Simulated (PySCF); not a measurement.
**NBrO (nitrosyl bromide) at FCI/STO-6G**

Aim: the energy change on altering one bond length of NBrO (nitrosyl bromide) at FCI/STO-6G, from 2 runs. 

The results are computed with PySCF 2.14.0.

12 further runs of the same task are left out: 5 that didn't finish, 7 set aside as unsound or not needed.

## 1. The structure to begin with

NBrO has 3 atoms, charge 0, and is taken as a singlet. As SMILES, `O=NBr`. The shape is that of a GFN2-xTB optimisation.

Bond lengths: O1–N2 1.157 Å, N2–Br3 1.983 Å. Angles: O1–N2–Br3 116.9°.

## 2. The energy at FCI/STO-6G

The input, job.py:

```python
from pyscf import gto, scf, mcscf
from pyscf import fci

mol = gto.M(
    atom='O 0.940720 -0.638530 0.448830; N -0.074760 -0.582070 -0.103500; Br -0.865960 1.220600 -0.345330',
    spin=0,
    charge=0,
    max_memory=1860,
    verbose=3,
    basis='sto-6g',
)

mf = scf.RHF(mol)
mf.conv_tol = 1e-10
mf.kernel()
if not mf.converged:
    mf = mf.newton().run(mf.mo_coeff, mf.mo_occ)

cas = mcscf.CASCI(mf, mf.mo_coeff.shape[-1] - 11, (mol.nelec[0] - 11, mol.nelec[1] - 11))  # full CI above the frozen core
cas.fcisolver = fci.direct_spin0.FCI(mol)  # even spin states alone
cas.kernel()
print('<S^2> = %.4f' % cas.fcisolver.spin_square(cas.ci, cas.ncas, cas.nelecas)[0])
e_tot = cas.e_tot
print('Final energy', e_tot)
```

Command:

```console
$ OMP_NUM_THREADS=1 python job.py
```

Output:

```text
converged SCF energy = -2688.35992313907
CASCI E = -2688.53290403003  E(CI) = -231.747521346989  S^2 = 0.0000000
<S^2> = 0.0000
Final energy -2688.5329040300317
```

It took 12 s on 1 thread of AMD EPYC 7R43 (Zen 3), shared host; peak memory 0.21 GiB.

## 3. The distorted shape at the same level

The input, input.py:

```python
from pyscf import gto, scf, mcscf
from pyscf import fci

system = gto.M(
    atom='O 1.573672 -2.080647 0.642291; N 0.558192 -2.024187 0.089961; Br -0.865960 1.220600 -0.345330',
    basis='sto-6g',
    charge=0,
    verbose=3,
    max_memory=1860,
    spin=0,
)

mf = scf.RHF(system)
mf.conv_tol = 1e-10
mf.kernel()
if not mf.converged:
    mf = mf.newton().run(mf.mo_coeff, mf.mo_occ)

cas = mcscf.CASCI(mf, mf.mo_coeff.shape[-1] - 11, (system.nelec[0] - 11, system.nelec[1] - 11))  # full CI above the frozen core
cas.fcisolver = fci.direct_spin0.FCI(system)  # even spin states alone
cas.kernel()
print('<S^2> = %.4f' % cas.fcisolver.spin_square(cas.ci, cas.ncas, cas.nelecas)[0])
e_final = cas.e_tot
print('E = %.10f Eh' % e_final)
```

Command:

```console
$ OMP_NUM_THREADS=1 python input.py
```

Output:

```text
converged SCF energy = -2688.16966880723
CASCI E = -2688.50316108392  E(CI) = -214.518005503619  S^2 = 0.0000000
<S^2> = 0.0000
E = -2688.5031610839 Eh
```

It took 36 s on 1 thread of AMD EPYC 7R43 (Zen 3), shared host; peak memory 0.21 GiB.

## 4. What came out

At FCI/STO-6G, 11 core orbitals frozen:

| quantity | value |
| --- | --- |
| first shape: total energy | -2688.53290 Eh |
| first shape: dipole moment (Hartree–Fock density) | 0.82 D |
| first shape: HOMO energy (Hartree–Fock orbitals) | -8.51 eV |
| first shape: LUMO energy (Hartree–Fock orbitals) | 4.74 eV |
| first shape: HOMO–LUMO gap (Hartree–Fock orbitals) | 13.24 eV |
| first shape: correlation energy (11 core orbitals frozen) | -173.0 mEh |
| distorted shape: total energy | -2688.50316 Eh |
| distorted shape: dipole moment (Hartree–Fock density) | 5.89 D |
| distorted shape: HOMO energy (Hartree–Fock orbitals) | -4.48 eV |
| distorted shape: LUMO energy (Hartree–Fock orbitals) | -0.80 eV |
| distorted shape: HOMO–LUMO gap (Hartree–Fock orbitals) | 3.68 eV |
| distorted shape: correlation energy (11 core orbitals frozen) | -333.5 mEh |
| energy change with the N2–Br3 bond stretched from 1.983 to 3.570 Å | 0.809 eV |

With the N2–Br3 bond stretched from 1.983 to 3.570 Å the energy rises by 0.81 eV (18.7 kcal/mol). The first shape isn't relaxed at this level, so the change isn't measured from a minimum. The minimal basis adds a large error of its own. Mulliken charges (first shape) of the mean-field density run from -0.05 on O1 to +0.08 on N2; they depend strongly on the basis. Mulliken charges (distorted shape) of the mean-field density run from -0.32 on Br3 to +0.27 on N2.
